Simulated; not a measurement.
# CaO: from a guess to a relaxed structure, part 2 of 3

The task: take a trial cell of CaO to zero force and stress.

DFT PBE, scalar-relativistic, plane waves, PAW. Earlier steps stand in the parts before.

## (3) Rough relaxation on the coarse mesh

The input, input.yaml:

```yaml
crystal:
  lattice:
    - [4.443956, 0.0, 0.0]
    - [-2.221978, 3.848579, 0.0]
    - [0.0, 0.0, 14.0]
  atoms:
    - { symbol: Ca, position: [0.0, 0.0, 0.5] }
    - { symbol: O, position: [0.33333333, 0.66666667, 0.5] }
  periodic: [true, true, false]
basis:
  ecutwfc: 420
kpoints:
  mp_grid: { grid: [6, 6, 1] }
hamiltonian:
  xc: pbe
scf:
  occupations: { method: gaussian, width: 0.1 }
  lower_state_search: "off"
output:
  forces: true
  stress: true
  eigenvalues: true
relax:
  adjacent_minimum: "off"
  f_tol: 0.04
  max_steps: 70
  cell: { stress_2d_tol: 0.16 }
```

Launch:

```
dft run input.yaml --threads 1 --pin off --max-ram 2048MiB --backend cpu --events-out ev --progress --plain --runs-dir out
```

The log of the run:

```text
Warning: crystal.periodic: the lattice vector that does not repeat stood 0.000° off the slab's normal, 14.000 Å along it as the deck builds it. The run solves the slab on a vector along the normal, 23.800 Å long, with every atom where it was (on the deck's vector they left 14.00 Å outside them, and the widest stretch free of ions among them is 0.00 Å). A fractional position that the run reports is one of the run's cell, which starts as this one, and not of the deck's: it goes into a deck with that cell's vectors. The slab on that cell runs as it stands in a deck that lists each atom with its symbol and moment, types crystal.periodic and leaves out crystal.checkpoint, crystal.saddle_side, crystal.structure_sha256, crystal.space_group, crystal.setting, crystal.reduce_to_primitive, crystal.supercell, crystal.defects and each atom's wyckoff. Where those keys changed the vectors of the plane, lay the indices of each lattice_plane and lattice_line anew on these rows. Along the normal they count this vector already. An outside_sphere can name other atoms there (type this run's as sites). In the order of the run's atom list the slab is: crystal.lattice: [[4.443956, 0.0, 0.0], [-2.221978, 3.848579, 0.0], [0.0, -0.0, 23.8]]; position: [0.0, 0.0, 0.2941176470588235]; position: [0.3333333299999999, 0.6666666699999999, 0.2941176470588235];
Warning: RAYON_NUM_THREADS=1 ignored (pool sized by the plan → 1); use --threads N
crystal.periodic: the lattice vector that does not repeat stood 0.000° off the slab's normal, 14.000 Å along it as the deck builds it. The run solves the slab on a vector along the normal, 23.800 Å long, with every atom where it was (on the deck's vector they left 14.00 Å outside them, and the widest stretch free of ions among them is 0.00 Å). A fractional position that the run reports is one of the run's cell, which starts as this one, and not of the deck's: it goes into a deck with that cell's vectors. The slab on that cell runs as it stands in a deck that lists each atom with its symbol and moment, types crystal.periodic and leaves out crystal.checkpoint, crystal.saddle_side, crystal.structure_sha256, crystal.space_group, crystal.setting, crystal.reduce_to_primitive, crystal.supercell, crystal.defects and each atom's wyckoff. Where those keys changed the vectors of the plane, lay the indices of each lattice_plane and lattice_line anew on these rows. Along the normal they count this vector already. An outside_sphere can name other atoms there (type this run's as sites). In the order of the run's atom list the slab is: crystal.lattice: [[4.443956, 0.0, 0.0], [-2.221978, 3.848579, 0.0], [0.0, -0.0, 23.8]]; position: [0.0, 0.0, 0.2941176470588235]; position: [0.3333333299999999, 0.6666666699999999, 0.2941176470588235];
Engine: dft, aarch64-unknown-linux-gnu
Pseudopotentials: kind: paw
Pseudopotential: Ca, paw, valence charge 10, recommended cutoff 420 eV (normal), Ca.paw
Pseudopotential: O, paw, valence charge 6, recommended cutoff 420 eV (normal), O.paw
Functional definition: PBE
  parameter kappa = 0.804
  parameter beta = 0.06672455060314922
  exchange = pbe_x(kappa = kappa, mu = beta*pi^2/3)
  correlation = pbe_c(beta = beta)
Crystal: 2 atoms, lattice volume = 407.049 Å³
Basis set: ecut = 420 eV, 7993 PW (Γ), exchange–correlation on 60×60×320 points (8 copies of the dense FFT grid, shifted against one another)
Bands: 12, of which v1, the nominal top of the filled ones, is band 8 counted from 1 (7 counted from 0)
Symmetry: 12 space group operations
Space group: P-6m2 (ITA 187), of the structure as read, at distance tolerance 7.4e-5 Å
k-points: 7 of 36 (time reversal used)
Non-local potential: Ca, projectors of the file, l = 0: 3, l = 1: 2, l = 2: 2
Non-local potential: O, projectors of the file, l = 0: 2, l = 1: 2, l = 2: 1
PAW form: soft (Blöchl's): semilocal exchange-correlation on the pseudo side does not see the compensation charge
PAW one-centre angular grid: Ca, 110 points (default); XC on 64 Gauss nodes
PAW one-centre angular grid: O, 110 points (default); XC on 64 Gauss nodes
Initial density: superposition of atomic densities (neutral atoms: chi_scale 0, normalization atom), corrected by the library's trained network
Initial wavefunctions: pseudopotential atomic-orbital guess
Functional: x = pbe(κ = 0.804, μ = 0.2195149727645171), c = pbe(β = 0.06672455060314922)
SCF iter   1: F=—  HF=-2385.242460 eV  |F-HF|=—  |Δ(HF+E_count)|=         —  Δρ=3.36e-3  dr2=6.07e-2  ethr=1.77e-3  ⟨swp⟩=12.7  Hψ=839  notcnv=0
preconditioner: auto → none  [insulator: Δε(μ)=2.123 eV  Ē_g=4.756 eV  σ=0.100 eV  W_gap=1.00  n_scr=12 (ndim 8)  ℏωp=4.5 eV  f_vac=0.807  D(μ)=0.00/eV (n_scr^D=0)  ε∞_Penn≈1.9]
SCF iter   2: F=—  HF=-2385.265343 eV  |F-HF|=—  |Δ(HF+E_count)|=   2.29e-2  Δρ=6.52e-3  dr2=1.81e-1  ethr=3.79e-4  ⟨swp⟩=2.3  Hψ=198  notcnv=0  recentre
SCF iter   3: F=—  HF=-2385.236123 eV  |F-HF|=—  |Δ(HF+E_count)|=   2.92e-2  Δρ=6.88e-4  dr2=1.79e-3  ethr=3.79e-4  ⟨swp⟩=2.0  Hψ=136  notcnv=0
SCF iter   4: F=—  HF=-2385.236872 eV  |F-HF|=—  |Δ(HF+E_count)|=   7.49e-4  Δρ=1.57e-4  dr2=1.20e-4  ethr=1.12e-5  ⟨swp⟩=2.9  Hψ=166  notcnv=0
SCF iter   5: F=—  HF=-2385.236869 eV  |F-HF|=—  |Δ(HF+E_count)|=   3.46e-6  Δρ=2.57e-5  dr2=2.92e-6  ethr=7.50e-7  ⟨swp⟩=2.1  Hψ=111  notcnv=0
SCF iter   6: F=—  HF=-2385.236994 eV  |F-HF|=—  |Δ(HF+E_count)|=   1.25e-4  Δρ=5.59e-6  dr2=1.45e-7  ethr=1.82e-8  ⟨swp⟩=2.1  Hψ=133  notcnv=0
iter 7 did not close the SCF: its close was put off until two iterations running show no level that it waits for move by more than its bar (scf_convergence_deferred on its scf_iter line)
SCF iter   7: F=-2385.236994 eV  HF=-2385.236994 eV  |F-HF|=6.28e-9  |Δ(HF+E_count)|=   4.22e-7  Δρ=1.88e-6  dr2=9.79e-9  ethr=6.25e-10  ⟨swp⟩=11.7  Hψ=539  notcnv=0
SCF iter   8: F=-2385.236994 eV  HF=-2385.236994 eV  |F-HF|=9.23e-11  |Δ(HF+E_count)|=   2.62e-9  Δρ=2.83e-7  dr2=4.09e-10  ethr=6.12e-11  ⟨swp⟩=1.7  Hψ=256  notcnv=0
SCF 1 converged in 8 iterations: F = -2385.236994 eV  dr2 = 4.09e-10
relax step   1: F+E_penalty+E_count = -2385.23699423 eV  Δ(F+E_penalty+E_count) = +0.000e0 eV  max|allowed force component| = 4.626e-17 eV/Å  Δτ_max = 0.0000 Å  P = -6.714 N/m  Ω = 407.049 Å³  fix = [c, alpha, beta]  reactions: c -0.000 N/m  (8 SCF iters, dr2 threshold 1.00e-7 eV, accepted)
Crystal: 2 atoms, lattice volume = 368.329 Å³
Basis set: ecut = 420 eV, 7141 PW (Γ), exchange–correlation on 60×60×320 points (8 copies of the dense FFT grid, shifted against one another)
Initial density: handed on by an earlier stage of this run
Initial wavefunctions: those handed on with the density
iter 1 solved again at ethr=9.05e-4 eV; its pass at ethr=3.10e-3 eV (dr2=1.45e-1 eV) is discarded
SCF iter   1: F=—  HF=-2385.925181 eV  |F-HF|=—  |Δ(HF+E_count)|=         —  Δρ=4.99e-3  dr2=1.44e-1  ethr=9.05e-4  ⟨swp⟩=1.1  Hψ=753  notcnv=0
preconditioner: auto → none  [insulator: Δε(μ)=2.592 eV  Ē_g=5.351 eV  σ=0.100 eV  W_gap=1.00  n_scr=12 (ndim 8)  ℏωp=4.7 eV  f_vac=0.799  D(μ)=0.00/eV (n_scr^D=0)  ε∞_Penn≈1.8]
SCF iter   2: F=—  HF=-2385.940645 eV  |F-HF|=—  |Δ(HF+E_count)|=   1.55e-2  Δρ=8.57e-3  dr2=2.61e-1  ethr=9.02e-4  ⟨swp⟩=3.4  Hψ=180  notcnv=0
SCF iter   3: F=—  HF=-2385.896991 eV  |F-HF|=—  |Δ(HF+E_count)|=   4.37e-2  Δρ=1.33e-3  dr2=6.10e-3  ethr=9.02e-4  ⟨swp⟩=2.0  Hψ=129  notcnv=0
SCF iter   4: F=—  HF=-2385.895517 eV  |F-HF|=—  |Δ(HF+E_count)|=   1.47e-3  Δρ=7.08e-4  dr2=1.79e-3  ethr=3.81e-5  ⟨swp⟩=2.6  Hψ=138  notcnv=0
SCF iter   5: F=—  HF=-2385.895258 eV  |F-HF|=—  |Δ(HF+E_count)|=   2.59e-4  Δρ=5.36e-5  dr2=6.29e-6  ethr=1.12e-5  ⟨swp⟩=2.1  Hψ=128  notcnv=0
SCF iter   6: F=—  HF=-2385.895376 eV  |F-HF|=—  |Δ(HF+E_count)|=   1.18e-4  Δρ=6.84e-5  dr2=1.80e-5  ethr=3.93e-8  ⟨swp⟩=2.6  Hψ=152  notcnv=0
iter 7 did not close the SCF: its close was put off until two iterations running show no level that it waits for move by more than its bar (scf_convergence_deferred on its scf_iter line)
SCF iter   7: F=-2385.895372 eV  HF=-2385.895373 eV  |F-HF|=8.59e-8  |Δ(HF+E_count)|=   3.24e-6  Δρ=6.33e-6  dr2=1.28e-7  ethr=1.25e-9  ⟨swp⟩=9.4  Hψ=582  notcnv=0
iter 8 did not close the SCF: its close was put off until two iterations running show no level that it waits for move by more than its bar (scf_convergence_deferred on its scf_iter line)
SCF iter   8: F=-2385.895372 eV  HF=-2385.895372 eV  |F-HF|=9.29e-9  |Δ(HF+E_count)|=   6.44e-9  Δρ=1.64e-6  dr2=1.15e-8  ethr=7.98e-10  ⟨swp⟩=2.7  Hψ=314  notcnv=0
SCF iter   9: F=-2385.895372 eV  HF=-2385.895372 eV  |F-HF|=2.86e-11  |Δ(HF+E_count)|=   2.12e-9  Δρ=1.86e-7  dr2=1.01e-10  ethr=7.19e-11  ⟨swp⟩=2.6  Hψ=301  notcnv=0
SCF 2 converged in 9 iterations: F = -2385.895372 eV  dr2 = 1.01e-10
relax step   2: F+E_penalty+E_count = -2385.89537249 eV  Δ(F+E_penalty+E_count) = -6.584e-1 eV  max|allowed force component| = 1.943e-16 eV/Å  Δτ_max = 0.0000 Å  P = -5.970 N/m  Ω = 368.329 Å³  energy of the carried Pulay correction = +7.704e-3 eV  fix = [c, alpha, beta]  reactions: c -0.000 N/m  (9 SCF iters, dr2 threshold 2.00e-7 eV, accepted)
Crystal: 2 atoms, lattice volume = 331.544 Å³
Basis set: ecut = 420 eV, 6547 PW (Γ), exchange–correlation on 60×60×320 points (8 copies of the dense FFT grid, shifted against one another)
iter 1 solved again at ethr=1.11e-3 eV; its pass at ethr=3.10e-3 eV (dr2=1.78e-1 eV) is discarded
SCF iter   1: F=—  HF=-2386.444685 eV  |F-HF|=—  |Δ(HF+E_count)|=         —  Δρ=5.98e-3  dr2=1.78e-1  ethr=1.11e-3  ⟨swp⟩=1.0  Hψ=771  notcnv=0
preconditioner: auto → none  [insulator: Δε(μ)=3.021 eV  Ē_g=5.907 eV  σ=0.100 eV  W_gap=1.00  n_scr=12 (ndim 8)  ℏωp=5.0 eV  f_vac=0.801  D(μ)=0.00/eV (n_scr^D=0)  ε∞_Penn≈1.7]
SCF iter   2: F=—  HF=-2386.449862 eV  |F-HF|=—  |Δ(HF+E_count)|=   5.18e-3  Δρ=8.81e-3  dr2=2.35e-1  ethr=1.11e-3  ⟨swp⟩=3.6  Hψ=181  notcnv=0
SCF iter   3: F=—  HF=-2386.406075 eV  |F-HF|=—  |Δ(HF+E_count)|=   4.38e-2  Δρ=9.87e-4  dr2=6.49e-3  ethr=1.11e-3  ⟨swp⟩=2.1  Hψ=152  notcnv=0
SCF iter   4: F=—  HF=-2386.404134 eV  |F-HF|=—  |Δ(HF+E_count)|=   1.94e-3  Δρ=5.33e-4  dr2=7.38e-4  ethr=4.06e-5  ⟨swp⟩=3.4  Hψ=159  notcnv=0
SCF iter   5: F=—  HF=-2386.404080 eV  |F-HF|=—  |Δ(HF+E_count)|=   5.32e-5  Δρ=5.81e-5  dr2=9.38e-6  ethr=4.61e-6  ⟨swp⟩=2.3  Hψ=124  notcnv=0
SCF iter   6: F=—  HF=-2386.404122 eV  |F-HF|=—  |Δ(HF+E_count)|=   4.17e-5  Δρ=1.33e-5  dr2=7.81e-7  ethr=5.87e-8  ⟨swp⟩=3.1  Hψ=160  notcnv=0
iter 7 did not close the SCF: its close was put off until two iterations running show no level that it waits for move by more than its bar (scf_convergence_deferred on its scf_iter line)
SCF iter   7: F=-2386.404123 eV  HF=-2386.404123 eV  |F-HF|=6.71e-8  |Δ(HF+E_count)|=   4.58e-7  Δρ=5.65e-6  dr2=8.83e-8  ethr=1.25e-9  ⟨swp⟩=10.3  Hψ=556  notcnv=0
SCF iter   8: F=-2386.404123 eV  HF=-2386.404123 eV  |F-HF|=2.69e-9  |Δ(HF+E_count)|=   4.69e-9  Δρ=1.26e-6  dr2=4.27e-9  ethr=5.52e-10  ⟨swp⟩=2.7  Hψ=318  notcnv=0
SCF 3 converged in 8 iterations: F = -2386.404123 eV  dr2 = 4.27e-9
relax step   3: F+E_penalty+E_count = -2386.40412264 eV  Δ(F+E_penalty+E_count) = -5.088e-1 eV  max|allowed force component| = 1.943e-16 eV/Å  Δτ_max = 0.0000 Å  P = -4.157 N/m  Ω = 331.544 Å³  energy of the carried Pulay correction = +1.577e-2 eV  fix = [c, alpha, beta]  reactions: c -0.000 N/m  (8 SCF iters, dr2 threshold 2.00e-7 eV, accepted)
Crystal: 2 atoms, lattice volume = 297.194 Å³
Basis set: ecut = 420 eV, 5815 PW (Γ), exchange–correlation on 60×60×320 points (8 copies of the dense FFT grid, shifted against one another)
iter 1 solved again at ethr=1.42e-3 eV; its pass at ethr=3.10e-3 eV (dr2=2.27e-1 eV) is discarded
SCF iter   1: F=—  HF=-2386.697605 eV  |F-HF|=—  |Δ(HF+E_count)|=         —  Δρ=7.34e-3  dr2=2.25e-1  ethr=1.42e-3  ⟨swp⟩=1.0  Hψ=740  notcnv=0
preconditioner: auto → none  [insulator: Δε(μ)=3.226 eV  Ē_g=6.434 eV  σ=0.100 eV  W_gap=1.00  n_scr=12 (ndim 8)  ℏωp=5.3 eV  f_vac=0.803  D(μ)=0.00/eV (n_scr^D=0)  ε∞_Penn≈1.7]
SCF iter   2: F=—  HF=-2386.689023 eV  |F-HF|=—  |Δ(HF+E_count)|=   8.58e-3  Δρ=9.42e-3  dr2=2.29e-1  ethr=1.41e-3  ⟨swp⟩=3.7  Hψ=197  notcnv=0
SCF iter   3: F=—  HF=-2386.643019 eV  |F-HF|=—  |Δ(HF+E_count)|=   4.60e-2  Δρ=1.16e-3  dr2=8.02e-3  ethr=1.41e-3  ⟨swp⟩=2.1  Hψ=140  notcnv=0
SCF iter   4: F=—  HF=-2386.640890 eV  |F-HF|=—  |Δ(HF+E_count)|=   2.13e-3  Δρ=2.76e-4  dr2=1.49e-4  ethr=5.01e-5  ⟨swp⟩=2.6  Hψ=145  notcnv=0
SCF iter   5: F=—  HF=-2386.640924 eV  |F-HF|=—  |Δ(HF+E_count)|=   3.41e-5  Δρ=6.40e-5  dr2=8.02e-6  ethr=9.32e-7  ⟨swp⟩=2.4  Hψ=162  notcnv=0
SCF iter   6: F=—  HF=-2386.640933 eV  |F-HF|=—  |Δ(HF+E_count)|=   8.65e-6  Δρ=1.63e-5  dr2=6.28e-7  ethr=5.01e-8  ⟨swp⟩=2.1  Hψ=143  notcnv=0
SCF iter   7: F=-2386.640932 eV  HF=-2386.640932 eV  |F-HF|=7.73e-8  |Δ(HF+E_count)|=   2.21e-7  Δρ=6.56e-6  dr2=1.01e-7  ethr=1.25e-9  ⟨swp⟩=9.6  Hψ=532  notcnv=0
SCF 4 converged in 7 iterations: F = -2386.640932 eV  dr2 = 1.01e-7
relax step   4: F+E_penalty+E_count = -2386.64093231 eV  Δ(F+E_penalty+E_count) = -2.368e-1 eV  max|allowed force component| = 1.480e-16 eV/Å  Δτ_max = 0.0000 Å  P = -0.472 N/m  Ω = 297.194 Å³  energy of the carried Pulay correction = +2.407e-2 eV  fix = [c, alpha, beta]  reactions: c -0.000 N/m  (7 SCF iters, dr2 threshold 2.00e-7 eV, accepted)
Crystal: 2 atoms, lattice volume = 294.214 Å³
Basis set: ecut = 420 eV, 5791 PW (Γ), exchange–correlation on 60×60×320 points (8 copies of the dense FFT grid, shifted against one another)
iter 1 solved again at ethr=1.56e-5 eV; its pass at ethr=3.10e-3 eV (dr2=2.50e-3 eV) is discarded
SCF iter   1: F=—  HF=-2386.644193 eV  |F-HF|=—  |Δ(HF+E_count)|=         —  Δρ=7.62e-4  dr2=2.37e-3  ethr=1.56e-5  ⟨swp⟩=1.9  Hψ=618  notcnv=0
preconditioner: auto → none  [insulator: Δε(μ)=2.644 eV  Ē_g=5.945 eV  σ=0.100 eV  W_gap=1.00  n_scr=12 (ndim 8)  ℏωp=5.3 eV  f_vac=0.818  D(μ)=0.00/eV (n_scr^D=0)  ε∞_Penn≈1.8]
SCF iter   2: F=—  HF=-2386.644119 eV  |F-HF|=—  |Δ(HF+E_count)|=   7.48e-5  Δρ=9.73e-4  dr2=2.42e-3  ethr=1.48e-5  ⟨swp⟩=2.3  Hψ=114  notcnv=0
SCF iter   3: F=—  HF=-2386.643621 eV  |F-HF|=—  |Δ(HF+E_count)|=   4.98e-4  Δρ=1.13e-4  dr2=7.30e-5  ethr=1.48e-5  ⟨swp⟩=2.6  Hψ=124  notcnv=0
SCF iter   4: F=—  HF=-2386.643587 eV  |F-HF|=—  |Δ(HF+E_count)|=   3.41e-5  Δρ=3.19e-5  dr2=1.73e-6  ethr=4.57e-7  ⟨swp⟩=2.7  Hψ=140  notcnv=0
iter 5 did not close the SCF: its close was put off until two iterations running show no level that it waits for move by more than its bar (scf_convergence_deferred on its scf_iter line)
SCF iter   5: F=-2386.643587 eV  HF=-2386.643587 eV  |F-HF|=2.40e-9  |Δ(HF+E_count)|=   5.49e-7  Δρ=5.64e-6  dr2=7.56e-8  ethr=1.25e-9  ⟨swp⟩=9.1  Hψ=556  notcnv=0
SCF iter   6: F=-2386.643587 eV  HF=-2386.643587 eV  |F-HF|=6.09e-10  |Δ(HF+E_count)|=   3.78e-8  Δρ=1.34e-6  dr2=2.98e-9  ethr=4.72e-10  ⟨swp⟩=3.1  Hψ=339  notcnv=0
SCF 5 converged in 6 iterations: F = -2386.643587 eV  dr2 = 2.98e-9
relax step   5: F+E_penalty+E_count = -2386.64358732 eV  Δ(F+E_penalty+E_count) = -2.655e-3 eV  max|allowed force component| = 1.110e-16 eV/Å  Δτ_max = 0.0000 Å  P = -0.008 N/m  Ω = 294.214 Å³  energy of the carried Pulay correction = +2.483e-2 eV  fix = [c, alpha, beta]  reactions: c -0.000 N/m  (6 SCF iters, dr2 threshold 2.00e-7 eV, accepted)
Basis set: ecut = 420 eV, 5791 PW (Γ), exchange–correlation on 54×54×320 points (8 copies of the dense FFT grid, shifted against one another)
Initial wavefunctions: pseudopotential atomic-orbital guess (no wavefunctions were taken with the density)
iter 1 solved again at ethr=3.63e-7 eV; its pass at ethr=3.10e-3 eV (dr2=5.81e-5 eV) is discarded
SCF iter   1: F=—  HF=-2386.638397 eV  |F-HF|=—  |Δ(HF+E_count)|=         —  Δρ=2.08e-4  dr2=1.77e-5  ethr=3.63e-7  ⟨swp⟩=4.7  Hψ=1092  notcnv=0
preconditioner: auto → none  [insulator: Δε(μ)=2.577 eV  Ē_g=5.886 eV  σ=0.100 eV  W_gap=1.00  n_scr=12 (ndim 8)  ℏωp=5.3 eV  f_vac=0.820  D(μ)=0.00/eV (n_scr^D=0)  ε∞_Penn≈1.8]
SCF iter   2: F=—  HF=-2386.638309 eV  |F-HF|=—  |Δ(HF+E_count)|=   8.79e-5  Δρ=1.06e-4  dr2=1.29e-5  ethr=1.11e-7  ⟨swp⟩=2.0  Hψ=112  notcnv=0
SCF iter   3: F=—  HF=-2386.638314 eV  |F-HF|=—  |Δ(HF+E_count)|=   5.23e-6  Δρ=7.60e-5  dr2=9.04e-6  ethr=8.08e-8  ⟨swp⟩=2.0  Hψ=112  notcnv=0
SCF iter   4: F=—  HF=-2386.638322 eV  |F-HF|=—  |Δ(HF+E_count)|=   7.93e-6  Δρ=8.75e-6  dr2=7.27e-8  ethr=5.65e-8  ⟨swp⟩=2.0  Hψ=116  notcnv=0
SCF iter   5: F=—  HF=-2386.638339 eV  |F-HF|=—  |Δ(HF+E_count)|=   1.70e-5  Δρ=3.37e-6  dr2=3.22e-8  ethr=4.54e-10  ⟨swp⟩=3.1  Hψ=153  notcnv=0
SCF iter   6: F=—  HF=-2386.638339 eV  |F-HF|=—  |Δ(HF+E_count)|=   5.39e-9  Δρ=1.29e-6  dr2=4.46e-9  ethr=2.01e-10  ⟨swp⟩=2.1  Hψ=105  notcnv=0
SCF iter   7: F=-2386.638339 eV  HF=-2386.638339 eV  |F-HF|=2.41e-11  |Δ(HF+E_count)|=  7.70e-10  Δρ=1.57e-7  dr2=6.97e-11  ethr=1.28e-12  ⟨swp⟩=7.3  Hψ=501  notcnv=0
the search or the solves at the SCF's close seem to have found levels that the self-consistency loop had missed (the run counts 1). By its estimate they hold under 1e-12 electrons; where the run keeps them, the occupations were computed again with them
SCF 6 converged in 7 iterations: F = -2386.638339 eV  dr2 = 6.97e-11
relax step   6: F+E_penalty+E_count = -2386.63833930 eV  Δ(F+E_penalty+E_count) = +5.248e-3 eV  max|allowed force component| = 1.295e-16 eV/Å  Δτ_max = 0.0000 Å  P = -0.104 N/m  Ω = 294.214 Å³  fix = [c, alpha, beta]  reactions: c -0.000 N/m  stress off target by 1.04e-1 N/m on what of the cell is left free  SCF on the basis re-selected at this cell (its energy is not comparable with the rows above)  (7 SCF iters)
basis re-selected at this cell: Δ(F+E_penalty+E_count) = +5.248e-3 eV, ΔP = -0.095 N/m vs the last step (what re-selecting the basis moved, of the pressure what is left beyond the Pulay correction that the steps carried, after the strain that the cell walked since its last selection, with what the two solves' SCF thresholds leave and, on support functions, any second-order correction that the steps lacked; it is no measure of the basis error at this ecutwfc). The dense FFT grid was sized anew with the basis: this SCF ran on 27×27×160 points, the steps before it on 30×30×160, so part of this shift can come from that change (see relax.cell in the input reference). This SCF's stress stands 1.04e-1 N/m from its target on what of the cell is left free (relax.cell.stress_2d_tol is 1.60e-1 N/m) and its largest allowed force component is 1.30e-16 eV/Å (relax.f_tol is 4.00e-2 eV/Å): within both
SCF converged after 7 iterations
Free energy (F): -2386.638339 eV
Harris-Foulkes:  -2386.638339 eV  (|F-HF|=2.41e-11)
Internal energy: -2386.638339 eV  (E = F + TS)
E sigma→0 (E₀):  -2386.638339 eV
Fermi energy:    -3.020020 eV
--- Per-component energies (eV) ---
  E_band       = -289.966653
  E_kinetic    = 454.796013
  E_local      = -11218.494912  (includes V_loc(G=0)·N_el)
  E_nonlocal   = 111.719429
  E_hartree    = 5364.430239
  E_xc         = -212.245066
  E_vxc        = -266.851733  (∫ρ·V_xc dr)
  E_paw        = -1016.259239  (= ΣΔE_a)
  E_vpaw       = -99.998504  (= ΣTr[D̂ρ^β])
  E_aug_tail   = 0.002410  (compensation charges beyond the density's cutoff)
  E_ewald      = 4129.412785
  E_smearing   = -0.000000  (= −TS)
  E_closure    = -0.000000  (closes the sum)
  Σ components = -2386.638339   (vs F -2386.638339, Δ=0.00e0)
--- Forces (eV/Å), atoms counted from 1 ---
  atom   1  Ca     0.00000000    -0.00000000     0.00000000
  atom   2  O     -0.00000000     0.00000000     0.00000000
  max |Σ_I F_I| component: 3.70e-17 eV/Å
--- 2D stress c σ (N/m, compression-positive) ---
       -0.103554       0.000000       0.000000
        0.000000      -0.103554       0.000000
        0.000000       0.000000       0.000000
  P = ½ c Tr σ = -0.1036 N/m
--- Band table (eV; the first three rows and the last of 7) ---
  k-point 0: bands = ["-42.0921", "-23.4070", "-22.9944", "-22.9944", "-19.0454", "-5.1415", "-5.1415", "-4.7195", "-1.7332 (-1.7332°)", "-0.5050 (-0.5087°)", "0.2633", "0.6074"]
  k-point 1: bands = ["-42.0857", "-23.3997", "-23.1735", "-23.0116", "-18.8258", "-5.2601", "-4.9499", "-4.7339", "-1.2914 (-1.2914°)", "-0.1751 (-0.1779°)", "0.6613", "0.9693"]
  k-point 2: bands = ["-42.0728", "-23.4856", "-23.3850", "-23.0457", "-18.4385", "-5.3192", "-4.7595", "-4.5365", "-0.1952 (-0.1952°)", "0.7523 (0.7516°)", "1.7893", "1.9867"]
  k-point 6: bands = ["-42.0631", "-23.6227", "-23.3741", "-23.1545", "-18.1611", "-5.0014", "-4.7536", "-4.3967", "0.9425", "1.0779", "1.4652", "3.2694"]
  ° read free of the cell's end (the report's vacuum.weakly_bound_levels)
--- Relaxed structure (5 steps of the walk, 5 accepted, 1 SCFs on fresh bases) ---
  F+E_penalty+E_count = -2386.63833930 eV   max|allowed force component| = 1.295e-16 eV/Å   (the final SCF, on the basis selected at the relaxed cell)
  cell:  # Å, volume = 294.2137 Å³
    - [3.778136301940101, 2.925635481136071e-33, 0.0]
    - [-1.8890681509700504, 3.2719620164403214, 0.0]
    - [0.0, 0.0, 23.8]
  atoms:
    - { symbol: Ca, position: [-1.8503717008154225e-17, -2.7755575615628914e-17, 0.29411764705882343] }
    - { symbol: O, position: [0.3333333333333333, 0.6666666666666666, 0.29411764705882343] }
```

Wall time 28 s (1 thread of Arm Neoverse V1, shared host); peak memory 0.43 GiB.

The steps of the relaxation:

```tsv
step	energy from step 1 (eV/cell)	largest force component (eV/Å)	area (Å²)
1	0.0000	0.0000	17.103
2	-0.6584	0.0000	15.476
3	-1.1671	0.0000	13.930
4	-1.4039	0.0000	12.487
5	-1.4066	0.0000	12.362
6	-1.4013	0.0000	12.362
```

Step 1 is the start. The plane-wave basis is chosen anew at step 6, where the geometry repeats and the energy can jump. The program itself set the box along c to 23.8 Å, to cut off the images.

```tsv
	before	after
a (Å)	4.444	3.778
b (Å)	4.444	3.778
γ (°)	120.0	120.0
area (Å²/atom)	8.55	6.18
thickness between outermost nuclei (Å)	0.00	0.00
shortest distance (Å)	2.566	2.181
layer group	p-6m2 (No. 78)	p-6m2 (No. 78)
```

(Continued in part 3 of 3.)
